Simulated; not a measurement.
**An O vacancy in rutile SnO2, 71 atoms, charge 0**

Wanted: path and barrier of the jump (PBEsol and HSE06).

Program: an electronic-structure code, PAW, plane waves. These are calculated values, not measurements.

## 1. Starting point

71 atoms (24 Sn, 47 O); a = 9.538 Å, b = 9.538 Å, c = 9.636 Å, α = 90.00°, β = 90.00°, γ = 90.00°. All atoms were shaken off their sites by about 0.02 Å along each axis. Defect site 1: (0.597, 0.403, 0.500).

Plan of the steps: (2) PBEsol relaxation at the single k point (¼, ¼, ¼), on 1 × NVIDIA GB300 Max-Q with 8 threads of Arm Neoverse-V2; (3) HSE06 single point at the single k point (¼, ¼, ¼), on 1 × NVIDIA GB300 Max-Q with 8 threads of Arm Neoverse-V2; (4) PBEsol band at the single k point (¼, ¼, ¼), on 1 × NVIDIA GB300 Max-Q with 8 threads of Arm Neoverse-V2; (5) HSE06 single point at the single k point (¼, ¼, ¼), on 1 × NVIDIA GB300 Max-Q with 8 threads of Arm Neoverse-V2.

## 2. Relaxation of the positions (PBEsol)

The input, in.yaml:

```yaml
crystal:
  lattice:
    - [9.538092, 0.000000, 0.000000]
    - [0.000000, 9.538092, 0.000000]
    - [0.000000, 0.000000, 9.636303]
  atoms:
    - { symbol: Sn, position: [0.999197, 0.001541, 0.000870] }
    - { symbol: Sn, position: [0.994749, 0.996307, 0.333130] }
    - { symbol: Sn, position: [0.000048, 0.000657, 0.669522] }
    - { symbol: Sn, position: [0.999480, 0.497839, 0.999240] }
    - { symbol: Sn, position: [0.997393, 0.497406, 0.332070] }
    - { symbol: Sn, position: [0.996618, 0.498749, 0.671019] }
    - { symbol: Sn, position: [0.501645, 0.001800, 0.000055] }
    - { symbol: Sn, position: [0.495485, 0.994211, 0.334446] }
    - { symbol: Sn, position: [0.501719, 0.001586, 0.668392] }
    - { symbol: Sn, position: [0.496962, 0.501922, 0.003158] }
    - { symbol: Sn, position: [0.503877, 0.502360, 0.332178] }
    - { symbol: Sn, position: [0.499895, 0.497707, 0.665710] }
    - { symbol: Sn, position: [0.247637, 0.246924, 0.165193] }
    - { symbol: Sn, position: [0.248080, 0.250070, 0.497526] }
    - { symbol: Sn, position: [0.249363, 0.253568, 0.833719] }
    - { symbol: Sn, position: [0.246878, 0.747015, 0.167502] }
    - { symbol: Sn, position: [0.246233, 0.753083, 0.497256] }
    - { symbol: Sn, position: [0.248290, 0.747172, 0.832127] }
    - { symbol: Sn, position: [0.750550, 0.249840, 0.165995] }
    - { symbol: Sn, position: [0.750639, 0.250283, 0.501750] }
    - { symbol: Sn, position: [0.749499, 0.250620, 0.829962] }
    - { symbol: Sn, position: [0.750041, 0.750308, 0.167442] }
    - { symbol: Sn, position: [0.750535, 0.751967, 0.500677] }
    - { symbol: Sn, position: [0.749657, 0.750901, 0.833552] }
    - { symbol: O, position: [0.153098, 0.152095, 0.001211] }
    - { symbol: O, position: [0.154512, 0.155097, 0.331948] }
    - { symbol: O, position: [0.155275, 0.155488, 0.666200] }
    - { symbol: O, position: [0.154966, 0.653548, 0.001833] }
    - { symbol: O, position: [0.153882, 0.656606, 0.337353] }
    - { symbol: O, position: [0.154742, 0.655078, 0.664674] }
    - { symbol: O, position: [0.654222, 0.152370, 0.002426] }
    - { symbol: O, position: [0.654609, 0.153311, 0.334429] }
    - { symbol: O, position: [0.653800, 0.153644, 0.666331] }
    - { symbol: O, position: [0.653063, 0.651883, 0.997855] }
    - { symbol: O, position: [0.654669, 0.653914, 0.336489] }
    - { symbol: O, position: [0.654258, 0.654480, 0.665698] }
    - { symbol: O, position: [0.344583, 0.347636, 0.001328] }
    - { symbol: O, position: [0.346586, 0.347367, 0.333821] }
    - { symbol: O, position: [0.346244, 0.345896, 0.665519] }
    - { symbol: O, position: [0.347344, 0.848948, 0.000890] }
    - { symbol: O, position: [0.347113, 0.848181, 0.329409] }
    - { symbol: O, position: [0.344528, 0.848737, 0.667444] }
    - { symbol: O, position: [0.848587, 0.344830, 0.000347] }
    - { symbol: O, position: [0.850233, 0.343481, 0.334181] }
    - { symbol: O, position: [0.848869, 0.344712, 0.667578] }
    - { symbol: O, position: [0.847486, 0.846162, 0.996509] }
    - { symbol: O, position: [0.844141, 0.845802, 0.334718] }
    - { symbol: O, position: [0.847562, 0.846106, 0.669377] }
    - { symbol: O, position: [0.094472, 0.400255, 0.169055] }
    - { symbol: O, position: [0.095853, 0.401995, 0.501024] }
    - { symbol: O, position: [0.097691, 0.398024, 0.830300] }
    - { symbol: O, position: [0.094741, 0.902822, 0.167613] }
    - { symbol: O, position: [0.097711, 0.903859, 0.498161] }
    - { symbol: O, position: [0.096434, 0.906276, 0.831522] }
    - { symbol: O, position: [0.596517, 0.402190, 0.170578] }
    - { symbol: O, position: [0.593856, 0.402045, 0.831927] }
    - { symbol: O, position: [0.599384, 0.903817, 0.166825] }
    - { symbol: O, position: [0.599496, 0.906518, 0.497483] }
    - { symbol: O, position: [0.597966, 0.905216, 0.831608] }
    - { symbol: O, position: [0.404150, 0.097806, 0.165974] }
    - { symbol: O, position: [0.400997, 0.098180, 0.500719] }
    - { symbol: O, position: [0.402598, 0.094499, 0.834496] }
    - { symbol: O, position: [0.401302, 0.596947, 0.162232] }
    - { symbol: O, position: [0.401820, 0.597628, 0.500552] }
    - { symbol: O, position: [0.404761, 0.599822, 0.834485] }
    - { symbol: O, position: [0.904625, 0.103556, 0.166672] }
    - { symbol: O, position: [0.904937, 0.098992, 0.499143] }
    - { symbol: O, position: [0.904312, 0.097559, 0.833593] }
    - { symbol: O, position: [0.906991, 0.599941, 0.167119] }
    - { symbol: O, position: [0.898733, 0.598199, 0.501600] }
    - { symbol: O, position: [0.903809, 0.596813, 0.834654] }
  symmetry: { detect: false }
kpoints:
  mp_grid: { grid: [1, 1, 1], shift: [0.25, 0.25, 0.25] }
hamiltonian:
  xc: pbesol
scf:
  occupations: { method: fermi_dirac, width: 0.01 }
relax:
  f_tol: 0.03
  max_steps: 80
  escape_saddle: false
  adjacent_minimum: "off"
output:
  forces: true
  eigenvalues: true
  populations: true
```

Started as:

```sh
dft run in.yaml --threads 8 --pin off --max-ram 118750MiB --runs-dir r --events-out ev --progress --plain --backend cuda --devices 0,
```

The log of this run was not kept. Its report gave:

| item | value |
| --- | --- |
| plane waves | 17113 |
| k points | 1 |
| bands | 380 |
| electrons | 618 |
| SCF iterations of the last step | 7 |
| free energy (eV) | -169154.5383 |
| E at zero smearing (eV) | -169154.5383 |
| Fermi energy (eV) | 10.699 |
| largest force (eV/Å) | 0.022 on atom 32 |

It took 5.2 s on 1 × NVIDIA GB300 Max-Q with 8 threads of Arm Neoverse-V2, shared host; peak host memory 1.9 GiB.

Recorded steps of the relaxation:

| accepted step | energy change (eV) | largest force component (eV/Å) | SCF cycles |
| --- | --- | --- | --- |
| 1 | 0.000 | 1.463 | 6 |
| 2 | -0.652 | 0.447 | 6 |
| 3 | -0.774 | 0.084 | 7 |
| 4 | -0.776 | 0.021 | 7 |

Largest shifts, less the median shift:

| atom | shift (Å) | dx | dy | dz |
| --- | --- | --- | --- | --- |
| O44 | 0.112 | -0.076 | 0.082 | 0.002 |
| O45 | 0.084 | -0.056 | 0.062 | -0.007 |
| O63 | 0.078 | 0.028 | -0.005 | 0.072 |
| O33 | 0.068 | -0.053 | 0.042 | 0.000 |
| Sn8 | 0.067 | 0.032 | 0.059 | -0.007 |
| O32 | 0.067 | -0.054 | 0.040 | -0.004 |
| Sn2 | 0.062 | 0.049 | 0.038 | 0.003 |
| O66 | 0.060 | -0.021 | -0.056 | 0.010 |

The shell about the vacant site (Å):

| atom | before (Å) | after (Å) | own shift (Å) |
| --- | --- | --- | --- |
| Sn11 | 2.073 | 2.042 | 0.053 |
| Sn12 | 2.054 | 2.042 | 0.023 |
| Sn20 | 2.068 | 2.064 | 0.017 |
| O64 | 2.627 | 2.615 | 0.013 |
| O44 | 2.953 | 2.876 | 0.110 |
| O33 | 2.920 | 2.877 | 0.066 |
| O32 | 2.920 | 2.884 | 0.066 |
| O45 | 2.949 | 2.887 | 0.082 |

At the single k point (¼, ¼, ¼) the filled levels end at 10.008 eV and the empty ones begin at 11.390 eV, a spacing of 1.38 eV.

## 3. Single point with HSE06

The input, in.yaml:

```yaml
crystal:
  lattice:
    - [9.538092, 0.000000, 0.000000]
    - [0.000000, 9.538092, 0.000000]
    - [0.000000, 0.000000, 9.636303]
  atoms:
    - { symbol: Sn, position: [0.999731, 0.000351, 0.000128] }
    - { symbol: Sn, position: [0.999860, 0.000053, 0.333134] }
    - { symbol: Sn, position: [0.000054, 0.000176, 0.667134] }
    - { symbol: Sn, position: [0.000827, 0.499544, 0.000102] }
    - { symbol: Sn, position: [0.000044, 0.501444, 0.333454] }
    - { symbol: Sn, position: [0.999987, 0.501236, 0.666822] }
    - { symbol: Sn, position: [0.500499, 0.999241, 0.000133] }
    - { symbol: Sn, position: [0.498825, 0.000108, 0.333427] }
    - { symbol: Sn, position: [0.498643, 0.000032, 0.666768] }
    - { symbol: Sn, position: [0.498693, 0.501383, 0.000071] }
    - { symbol: Sn, position: [0.501912, 0.497876, 0.334814] }
    - { symbol: Sn, position: [0.502263, 0.498077, 0.665297] }
    - { symbol: Sn, position: [0.249864, 0.249668, 0.166734] }
    - { symbol: Sn, position: [0.247597, 0.248634, 0.500196] }
    - { symbol: Sn, position: [0.250284, 0.249906, 0.833765] }
    - { symbol: Sn, position: [0.250623, 0.749669, 0.166820] }
    - { symbol: Sn, position: [0.249075, 0.750971, 0.500075] }
    - { symbol: Sn, position: [0.250437, 0.749471, 0.833328] }
    - { symbol: Sn, position: [0.749672, 0.250596, 0.166083] }
    - { symbol: Sn, position: [0.749966, 0.250161, 0.500086] }
    - { symbol: Sn, position: [0.749439, 0.250351, 0.834095] }
    - { symbol: Sn, position: [0.750177, 0.749830, 0.166455] }
    - { symbol: Sn, position: [0.751452, 0.752469, 0.500041] }
    - { symbol: Sn, position: [0.750410, 0.750170, 0.833485] }
    - { symbol: O, position: [0.152456, 0.153491, 0.000043] }
    - { symbol: O, position: [0.151914, 0.152848, 0.333124] }
    - { symbol: O, position: [0.152037, 0.153011, 0.667337] }
    - { symbol: O, position: [0.155052, 0.651602, 0.000166] }
    - { symbol: O, position: [0.152840, 0.653745, 0.333136] }
    - { symbol: O, position: [0.152996, 0.653469, 0.666815] }
    - { symbol: O, position: [0.653344, 0.152251, 0.000180] }
    - { symbol: O, position: [0.649000, 0.157225, 0.333716] }
    - { symbol: O, position: [0.648233, 0.157819, 0.666053] }
    - { symbol: O, position: [0.652143, 0.654323, 0.999758] }
    - { symbol: O, position: [0.656236, 0.651214, 0.334941] }
    - { symbol: O, position: [0.655983, 0.652101, 0.665207] }
    - { symbol: O, position: [0.345676, 0.348007, 0.000472] }
    - { symbol: O, position: [0.348039, 0.344053, 0.335018] }
    - { symbol: O, position: [0.348832, 0.343848, 0.665292] }
    - { symbol: O, position: [0.348509, 0.845038, 0.999967] }
    - { symbol: O, position: [0.346613, 0.847092, 0.333361] }
    - { symbol: O, position: [0.346336, 0.847253, 0.666995] }
    - { symbol: O, position: [0.847798, 0.346631, 0.000024] }
    - { symbol: O, position: [0.842238, 0.351833, 0.334059] }
    - { symbol: O, position: [0.842981, 0.350935, 0.666484] }
    - { symbol: O, position: [0.846717, 0.847483, 0.000165] }
    - { symbol: O, position: [0.847068, 0.848017, 0.332900] }
    - { symbol: O, position: [0.847307, 0.848067, 0.667105] }
    - { symbol: O, position: [0.096247, 0.402448, 0.167805] }
    - { symbol: O, position: [0.095449, 0.402660, 0.500142] }
    - { symbol: O, position: [0.097085, 0.403103, 0.832518] }
    - { symbol: O, position: [0.097073, 0.903242, 0.166416] }
    - { symbol: O, position: [0.096171, 0.903828, 0.500113] }
    - { symbol: O, position: [0.096944, 0.903079, 0.833853] }
    - { symbol: O, position: [0.597433, 0.403350, 0.165039] }
    - { symbol: O, position: [0.596577, 0.402475, 0.835179] }
    - { symbol: O, position: [0.596978, 0.903018, 0.167709] }
    - { symbol: O, position: [0.597366, 0.904549, 0.500076] }
    - { symbol: O, position: [0.597687, 0.903865, 0.832458] }
    - { symbol: O, position: [0.402716, 0.096467, 0.166160] }
    - { symbol: O, position: [0.401581, 0.096089, 0.500090] }
    - { symbol: O, position: [0.402905, 0.096518, 0.834228] }
    - { symbol: O, position: [0.404261, 0.596112, 0.169421] }
    - { symbol: O, position: [0.402908, 0.596893, 0.500068] }
    - { symbol: O, position: [0.404028, 0.595881, 0.830702] }
    - { symbol: O, position: [0.902438, 0.097463, 0.167408] }
    - { symbol: O, position: [0.901983, 0.098061, 0.500139] }
    - { symbol: O, position: [0.902442, 0.097435, 0.832865] }
    - { symbol: O, position: [0.903528, 0.597159, 0.166026] }
    - { symbol: O, position: [0.903987, 0.598467, 0.500153] }
    - { symbol: O, position: [0.903527, 0.597231, 0.834063] }
  symmetry: { detect: false }
kpoints:
  mp_grid: { grid: [1, 1, 1], shift: [0.25, 0.25, 0.25] }
hamiltonian:
  xc: hse06
scf:
  occupations: { method: fermi_dirac, width: 0.01 }
output:
  forces: true
  eigenvalues: true
  populations: true
  eigenstates: { kpoints: [[0.25, 0.25, 0.25]], e_range: [-6.0, 6.0], localisation: true }
```

Started as:

```sh
dft run in.yaml --threads 8 --pin off --max-ram 118750MiB --runs-dir r --events-out ev --progress --plain --backend cuda --devices 0,
```

Only the run's report was kept, not its log:

| item | value |
| --- | --- |
| plane waves | 17113 |
| k points | 1 |
| bands | 380 |
| electrons | 618 |
| SCF iterations | 20 |
| outer exchange loops | 3 |
| free energy (eV) | -171337.3390 |
| E at zero smearing (eV) | -171337.3390 |
| Fermi energy (eV) | 10.867 |
| largest force (eV/Å) | 0.250 on atom 11 |

Wall time 27 s (1 × NVIDIA GB300 Max-Q with 8 threads of Arm Neoverse-V2, shared host); peak host memory 3.6 GiB.

At the single k point (¼, ¼, ¼) the filled levels end at 9.798 eV and the empty ones begin at 11.937 eV, a spacing of 2.14 eV.

The states next to the gap (eigenstates.tsv), from the top filled level:

| level (eV) | spin | filling | atoms sharing it | main element | its share | largest atom |
| --- | --- | --- | --- | --- | --- | --- |
| 0.00 | both | 2.00 | 13.3 | O | 0.52 | Sn12 (0.15) |
| 2.14 | both | 0.00 | 63.4 | O | 0.56 | – |


[end of part 1 of 2]
